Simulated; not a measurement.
# TiH3: one candidate structure, part 2 of 2

Aim: relax TiH3 from this start, TiAl3 (D0_22) type (I4/mmm, No. 139), and see where it ends.

DFT r2SCAN, scalar-relativistic, plane waves, PAW. Earlier steps stand in the parts before.

## Step 4: Full relaxation

input.yaml reads:

```yaml
crystal:
  lattice:
    - [-1.4383149731, 1.4383149731, 2.7731118155]
    - [1.4383149731, -1.4383149731, 2.7731118155]
    - [1.4383149731, 1.4383149731, -2.7731118155]
  atoms:
    - { symbol: Ti, position: [0.0, 0.0, 0.0] }
    - { symbol: H, position: [0.5, 0.5, 0.0] }
    - { symbol: H, position: [0.25, 0.75, 0.5] }
    - { symbol: H, position: [0.75, 0.25, 0.5] }
basis:
  ecutwfc: 500
kpoints:
  mp_grid: { grid: [22, 22, 22] }
hamiltonian:
  xc: r2scan
scf:
  occupations: { method: gaussian, width: 0.1 }
output:
  forces: true
  stress: true
  eigenvalues: true
relax:
  adjacent_minimum: "off"
  f_tol: 0.01
  max_steps: 80
  cell: { stress_tol: 0.05 }
```

On the command line:

```sh
$ dft run input.yaml --threads 1 --pin off --max-ram 2560MiB --backend cpu --events-out ev --progress --plain --runs-dir out
```

The program printed:

```text
Warning: RAYON_NUM_THREADS=1 ignored (pool sized by the plan → 1); use --threads N
Engine: dft, aarch64-unknown-linux-gnu
Pseudopotentials: kind: paw
Pseudopotential: Ti, paw, valence charge 12, recommended cutoff 500 eV (meta_gga), Ti.paw
Pseudopotential: H, paw, valence charge 1, recommended cutoff 500 eV (meta_gga), H.paw
Functional definition: r2SCAN
  parameter k0 = 0.174
  parameter k1 = 0.065
  parameter a1 = 4.9479
  exchange = r2scan_x(k0 = k0, k1 = k1, a1 = a1)
  correlation = r2scan_c
Crystal: 4 atoms, lattice volume = 22.947 Å³
Basis set: ecut = 500 eV, 615 PW (Γ), exchange–correlation on 108×108×108 points (64 copies of the dense FFT grid, shifted against one another)
Bands: 12, of which v1, the nominal top of the filled ones, is band 8 counted from 1 (7 counted from 0)
Symmetry: 16 space group operations
Space group: I4/mmm (ITA 139), of the structure as read, at distance tolerance 2.8e-5 Å
k-points: 834 of 10648
Non-local potential: Ti, projectors of the file, l = 0: 3, l = 1: 2, l = 2: 3, l = 3: 1
Non-local potential: H, projectors of the file, l = 0: 2, l = 1: 1
PAW form: soft (Blöchl's): semilocal exchange-correlation on the pseudo side does not see the compensation charge
PAW frozen core: Ti, regenerated for the run's functional (the file was generated under x = pbe(κ = 0.804, μ = 0.2195149727645171), c = pbe(β = 0.06672455060314922))
PAW one-centre angular grid: Ti, 590 points (default); XC on 160 Gauss nodes
PAW one-centre angular grid: H, 302 points (default); XC on 160 Gauss nodes
Initial density: superposition of atomic densities (neutral atoms: chi_scale 0, normalization atom), corrected by the library's trained network
Initial wavefunctions: pseudopotential atomic-orbital guess
Functional: x = r2scan, c = r2scan; τ floored in thin density (d = 2e-4 eV/Å³)
SCF iter   1: F=—  HF=-2552.974777 eV  |F-HF|=—  |Δ(HF+E_count)|=         —  Δρ=3.50e-2  dr2=2.93e-1  dr2_τ=3.24e-2  ethr=1.77e-3  ⟨swp⟩=4.3  Hψ=52687  notcnv=0
preconditioner: auto → Kerker (q_TF=auto, 2.542 Å⁻¹)  [metal: Δε(μ)=0.004 eV  Ē_g=8.293 eV  σ=0.100 eV  W_gap=0.02  n_scr=10 (ndim 8)  ℏωp=20.5 eV  f_vac=0.000  D(μ)=1.12/eV (n_scr^D=10)]
SCF iter   2: F=—  HF=-2553.005659 eV  |F-HF|=—  |Δ(HF+E_count)|=   3.09e-2  Δρ=1.32e-2  dr2=3.63e-2  dr2_τ=2.02e-3  ethr=1.77e-3  ⟨swp⟩=3.0  Hψ=23502  notcnv=0  defer=213
SCF iter   3: F=—  HF=-2553.001614 eV  |F-HF|=—  |Δ(HF+E_count)|=   4.05e-3  Δρ=4.45e-3  dr2=2.27e-3  dr2_τ=3.49e-4  ethr=2.42e-4  ⟨swp⟩=2.2  Hψ=14571  notcnv=0  defer=213
SCF iter   4: F=—  HF=-2553.003209 eV  |F-HF|=—  |Δ(HF+E_count)|=   1.60e-3  Δρ=1.30e-3  dr2=2.87e-4  dr2_τ=8.08e-6  ethr=1.51e-5  ⟨swp⟩=3.0  Hψ=18703  notcnv=0  defer=213
SCF iter   5: F=—  HF=-2553.003335 eV  |F-HF|=—  |Δ(HF+E_count)|=   1.26e-4  Δρ=1.66e-4  dr2=5.88e-6  dr2_τ=2.33e-7  ethr=1.91e-6  ⟨swp⟩=2.1  Hψ=12877  notcnv=0  defer=213
SCF iter   6: F=—  HF=-2553.003338 eV  |F-HF|=—  |Δ(HF+E_count)|=   2.33e-6  Δρ=4.71e-5  dr2=4.50e-7  dr2_τ=1.96e-8  ethr=3.92e-8  ⟨swp⟩=2.4  Hψ=12605  notcnv=0  defer=213
SCF iter   7: F=-2553.003338 eV  HF=-2553.003338 eV  |F-HF|=2.72e-8  |Δ(HF+E_count)|=   2.59e-7  Δρ=1.49e-5  dr2=5.88e-8  dr2_τ=1.32e-9  ethr=6.67e-10  ⟨swp⟩=5.9  Hψ=43860  notcnv=0
SCF 1 converged in 7 iterations: F = -2553.003338 eV  dr2 = 5.88e-8
relax step   1: F+E_penalty+E_count = -2553.00333779 eV  Δ(F+E_penalty+E_count) = +0.000e0 eV  max|allowed force component| = 8.132e-20 eV/Å  Δτ_max = 0.0000 Å  P = -0.199 GPa  Ω = 22.947 Å³  (7 SCF iters, dr2 threshold 1.00e-7 eV, accepted)
Crystal: 4 atoms, lattice volume = 22.893 Å³
Initial density: handed on by an earlier stage of this run
Initial wavefunctions: those handed on with the density
iter 1 solved again at ethr=2.93e-7 eV; its pass at ethr=3.10e-3 eV (dr2=4.39e-5 eV) is discarded
SCF iter   1: F=—  HF=-2553.003326 eV  |F-HF|=—  |Δ(HF+E_count)|=         —  Δρ=4.82e-4  dr2=4.74e-5  dr2_τ=1.21e-4  ethr=2.93e-7  ⟨swp⟩=2.0  Hψ=60461  notcnv=0
preconditioner: auto → Kerker (q_TF=auto, 2.543 Å⁻¹)  [metal: Δε(μ)=0.002 eV  Ē_g=7.907 eV  σ=0.100 eV  W_gap=0.01  n_scr=10 (ndim 8)  ℏωp=20.5 eV  f_vac=0.000  D(μ)=1.14/eV (n_scr^D=10)]
SCF iter   2: F=—  HF=-2553.003472 eV  |F-HF|=—  |Δ(HF+E_count)|=   1.46e-4  Δρ=2.93e-4  dr2=1.77e-5  dr2_τ=3.38e-7  ethr=2.93e-7  ⟨swp⟩=2.0  Hψ=14706  notcnv=0
SCF iter   3: F=—  HF=-2553.003468 eV  |F-HF|=—  |Δ(HF+E_count)|=   3.40e-6  Δρ=6.29e-5  dr2=7.36e-7  dr2_τ=8.63e-8  ethr=1.18e-7  ⟨swp⟩=2.1  Hψ=12412  notcnv=0
SCF iter   4: F=-2553.003468 eV  HF=-2553.003468 eV  |F-HF|=4.46e-8  |Δ(HF+E_count)|=   1.11e-7  Δρ=3.71e-5  dr2=1.97e-7  dr2_τ=1.15e-8  ethr=2.67e-9  ⟨swp⟩=5.0  Hψ=41581  notcnv=0
SCF 2 converged in 4 iterations: F = -2553.003468 eV  dr2 = 1.97e-7
relax step   2: F+E_penalty+E_count = -2553.00346849 eV  Δ(F+E_penalty+E_count) = -1.307e-4 eV  max|allowed force component| = 8.132e-20 eV/Å  Δτ_max = 0.0000 Å  P = +0.072 GPa  Ω = 22.893 Å³  energy of the carried Pulay correction = +3.918e-5 eV  (4 SCF iters, dr2 threshold 4.00e-7 eV, accepted)
Crystal: 4 atoms, lattice volume = 22.907 Å³
iter 1 solved again at ethr=6.15e-9 eV; its pass at ethr=3.10e-3 eV (dr2=9.22e-7 eV) is discarded
SCF iter   1: F=—  HF=-2553.003457 eV  |F-HF|=—  |Δ(HF+E_count)|=         —  Δρ=7.95e-5  dr2=9.71e-7  dr2_τ=3.08e-6  ethr=6.15e-9  ⟨swp⟩=2.0  Hψ=59126  notcnv=0
preconditioner: auto → Kerker (q_TF=auto, 2.542 Å⁻¹)  [metal: Δε(μ)=0.005 eV  Ē_g=7.899 eV  σ=0.100 eV  W_gap=0.03  n_scr=10 (ndim 8)  ℏωp=20.5 eV  f_vac=0.000  D(μ)=1.13/eV (n_scr^D=10)]
SCF iter   2: F=—  HF=-2553.003463 eV  |F-HF|=—  |Δ(HF+E_count)|=   6.07e-6  Δρ=5.33e-5  dr2=3.95e-7  dr2_τ=1.66e-8  ethr=6.15e-9  ⟨swp⟩=2.0  Hψ=16273  notcnv=0
SCF iter   3: F=-2553.003463 eV  HF=-2553.003463 eV  |F-HF|=2.41e-9  |Δ(HF+E_count)|=   3.77e-8  Δρ=7.67e-6  dr2=9.26e-9  dr2_τ=5.06e-9  ethr=1.26e-10  ⟨swp⟩=2.6  Hψ=36048  notcnv=0
SCF 3 converged in 3 iterations: F = -2553.003463 eV  dr2 = 9.26e-9
relax step   3: F+E_penalty+E_count = -2553.00346263 eV  Δ(F+E_penalty+E_count) = +5.856e-6 eV  max|allowed force component| = 8.132e-20 eV/Å  Δτ_max = 0.0000 Å  P = -0.012 GPa  Ω = 22.907 Å³  energy of the carried Pulay correction = +3.037e-5 eV  (3 SCF iters, dr2 threshold 1.89e-8 eV, accepted)
Initial wavefunctions: pseudopotential atomic-orbital guess (no wavefunctions were taken with the density)
iter 1 solved again at ethr=5.66e-10 eV; its pass at ethr=3.10e-3 eV (dr2=8.48e-8 eV) is discarded
SCF iter   1: F=—  HF=-2553.003434 eV  |F-HF|=—  |Δ(HF+E_count)|=         —  Δρ=1.10e-5  dr2=1.08e-8  dr2_τ=2.42e-8  ethr=5.66e-10  ⟨swp⟩=2.8  Hψ=78860  notcnv=0
preconditioner: auto → Kerker (q_TF=auto, 2.542 Å⁻¹)  [metal: Δε(μ)=0.005 eV  Ē_g=7.900 eV  σ=0.100 eV  W_gap=0.03  n_scr=10 (ndim 8)  ℏωp=20.5 eV  f_vac=0.000  D(μ)=1.14/eV (n_scr^D=10)]
SCF iter   2: F=—  HF=-2553.003434 eV  |F-HF|=—  |Δ(HF+E_count)|=   9.30e-9  Δρ=6.43e-6  dr2=5.76e-9  dr2_τ=6.92e-10  ethr=7.17e-11  ⟨swp⟩=2.5  Hψ=16293  notcnv=0
SCF iter   3: F=—  HF=-2553.003434 eV  |F-HF|=—  |Δ(HF+E_count)|=   2.81e-9  Δρ=2.11e-6  dr2=8.66e-10  dr2_τ=8.56e-11  ethr=3.84e-11  ⟨swp⟩=2.2  Hψ=12405  notcnv=0
SCF iter   4: F=—  HF=-2553.003434 eV  |F-HF|=—  |Δ(HF+E_count)|=  3.62e-10  Δρ=7.90e-7  dr2=1.36e-10  dr2_τ=4.63e-12  ethr=5.77e-12  ⟨swp⟩=2.8  Hψ=15580  notcnv=0
SCF iter   5: F=-2553.003434 eV  HF=-2553.003434 eV  |F-HF|=4.55e-13  |Δ(HF+E_count)|=  7.37e-11  Δρ=1.16e-7  dr2=2.62e-12  dr2_τ=2.51e-13  ethr=1.00e-12  ⟨swp⟩=4.0  Hψ=28876  notcnv=0
SCF 4 converged in 5 iterations: F = -2553.003434 eV  dr2 = 2.62e-12
relax step   4: F+E_penalty+E_count = -2553.00343422 eV  Δ(F+E_penalty+E_count) = +2.841e-5 eV  max|allowed force component| = 4.362e-20 eV/Å  Δτ_max = 0.0000 Å  P = -0.013 GPa  Ω = 22.907 Å³  stress off target by 1.74e-2 GPa  SCF on the basis re-selected at this cell (its energy is not comparable with the rows above)  (5 SCF iters)
basis re-selected at this cell: Δ(F+E_penalty+E_count) = +2.841e-5 eV, ΔP = -0.001 GPa vs the last step (what re-selecting the basis moved, of the pressure what is left beyond the Pulay correction that the steps carried, after the strain that the cell walked since its last selection, with what the two solves' SCF thresholds leave and, on support functions, any second-order correction that the steps lacked; it is no measure of the basis error at this ecutwfc). This SCF's stress stands 1.74e-2 GPa from its target on what of the cell is left free (relax.cell.stress_tol is 5.00e-2 GPa) and its largest allowed force component is 4.36e-20 eV/Å (relax.f_tol is 1.00e-2 eV/Å): within both
SCF converged after 5 iterations
Free energy (F): -2553.003434 eV
Harris-Foulkes:  -2553.003434 eV  (|F-HF|=4.55e-13)
Internal energy: -2552.997759 eV  (E = F + TS)
E sigma→0 (E₀):  -2553.000597 eV
Entropy (-TS):   -0.005675 eV (-1.419 meV/atom)
Fermi energy:    12.541962 eV
--- Per-component energies (eV) ---
  E_band       = -182.898542
  E_kinetic    = 317.866098
  E_local      = -868.279589  (includes V_loc(G=0)·N_el)
  E_nonlocal   = 11.404664
  E_hartree    = 350.873713
  E_xc         = -122.617524
  E_vxc        = -174.421909  (∫ρ·V_xc dr)
  E_paw        = -1058.344211  (= ΣΔE_a)
  E_vpaw       = -182.223785  (= ΣTr[D̂ρ^β])
  E_aug_tail   = -0.001206  (compensation charges beyond the density's cutoff)
  E_vtau       = 11.009710  (kinetic-family band-sum trace: ∫τ·v_τ [+ j·A + Jᵃ·Aᵃ] dr)
  E_ewald      = -1183.646246
  E_core_change = -0.253457  (= ΣΔE_core)
  E_smearing   = -0.005675  (= −TS)
  E_closure    = 0.000000  (closes the sum)
  Σ components = -2553.003434   (vs F -2553.003434, Δ=0.00e0)
--- Forces (eV/Å), atoms counted from 1 ---
  atom   1  Ti     0.00000000     0.00000000    -0.00000000
  atom   2  H     -0.00000000     0.00000000    -0.00000000
  atom   3  H      0.00000000    -0.00000000     0.00000000
  atom   4  H      0.00000000     0.00000000     0.00000000
  max |Σ_I F_I| component: 1.69e-21 eV/Å
--- Stress (GPa, compression-positive) ---
       -0.017388       0.000000       0.000000
        0.000000      -0.017388       0.000000
       -0.000000       0.000000      -0.004104
  P = ⅓ Tr σ = -0.0130 GPa (-0.130 kbar)
--- Band table (eV; the first three rows and the last of 834) ---
  k-point 0: bands = ["-47.6518", "-22.8687", "-22.5689", "-22.5689", "-0.3809", "9.7119", "10.7367", "12.8197", "12.8197", "13.1875", "14.6433", "18.2829"]
  k-point 1: bands = ["-47.6495", "-22.8686", "-22.5799", "-22.5763", "-0.2958", "9.7719", "10.7857", "11.9061", "12.7888", "14.0990", "14.5619", "18.0808"]
  k-point 2: bands = ["-47.6427", "-22.8683", "-22.6116", "-22.5980", "-0.0441", "9.9427", "10.8648", "10.9327", "12.7088", "14.2811", "15.1280", "17.6340"]
  k-point 833: bands = ["-47.6268", "-23.1015", "-22.6008", "-22.6008", "3.9099", "4.3864", "7.7419", "14.3932", "14.3932", "14.8295", "15.3003", "18.5388"]
--- Relaxed structure (3 steps of the walk, 3 accepted, 1 SCFs on fresh bases) ---
  F+E_penalty+E_count = -2553.00343422 eV   max|allowed force component| = 4.362e-20 eV/Å   (the final SCF, on the basis selected at the relaxed cell)
  cell:  # Å, volume = 22.9068 Å³
    - [-1.4390621801261938, 1.4390621801261938, 2.7653245054006685]
    - [1.4390621801261938, -1.4390621801261938, 2.7653245054006685]
    - [1.4390621801261938, 1.4390621801261938, -2.7653245054006685]
  atoms:
    - { symbol: Ti, position: [1.1228714624414843e-35, 1.9037747230047082e-35, 1.3039572498468065e-35] }
    - { symbol: H, position: [0.49999999999999994, 0.49999999999999994, 4.139627069673296e-35] }
    - { symbol: H, position: [0.24999999999999994, 0.75, 0.49999999999999994] }
    - { symbol: H, position: [0.75, 0.24999999999999994, 0.49999999999999994] }
```

It took 2 min on 1 thread of Arm Neoverse V1, shared host; peak memory 0.67 GiB.

Step by step:

| step | energy from step 1 (eV/cell) | largest force component (eV/Å) | pressure (GPa) | volume (Å³) |
| --- | --- | --- | --- | --- |
| 1 | 0.0000 | 0.0000 | -0.20 | 22.95 |
| 2 | -0.0001 | 0.0000 | 0.07 | 22.89 |
| 3 | -0.0001 | 0.0000 | -0.01 | 22.91 |
| 4 | -0.0001 | 0.0000 | -0.01 | 22.91 |

Step 1 is the start. Step 4 repeats the geometry before it on a plane-wave basis chosen anew for that cell, so its energy need not be comparable with the rows above.

Lengths and angles in the start's conventional setting:

|  | before | after | change |
| --- | --- | --- | --- |
| a (Å) | 2.877 | 2.878 | +0.1 % |
| b (Å) | 2.877 | 2.878 | +0.1 % |
| c (Å) | 5.546 | 5.531 | -0.3 % |
| volume (Å³/atom) | 5.74 | 5.73 | -0.2 % |
| shortest distance (Å) | 1.998 | 1.996 | -0.1 % |
| space group (0.01 Å) | I4/mmm | I4/mmm | same |

Forces and stress were held to the start's 16 operations: a distortion of lower symmetry was not tested.

## Step 5: Results

What follows sums up all 2 parts. Changes of volume or cell count from the first structure of part 1.

Formation energies count from the elements, computed with the same settings in runs not shown here.

| quantity | value |
| --- | --- |
| cell (conventional) | a = 2.878 Å, b = 2.878 Å, c = 5.531 Å, α = 90.00°, β = 90.00°, γ = 90.00° |
| space group | I4/mmm (No. 139) |
| volume | 5.73 Å³/atom |
| gap on the mesh | none (metal) |
| formation energy from the elements | -0.198 eV/atom |

**Reading.** The space group stayed I4/mmm, and from the first guess the volume went from 8.22 to 5.73 Å³/atom. With -0.20 eV/atom it lies under the elements, which doesn't yet make it stable against other compounds of them.
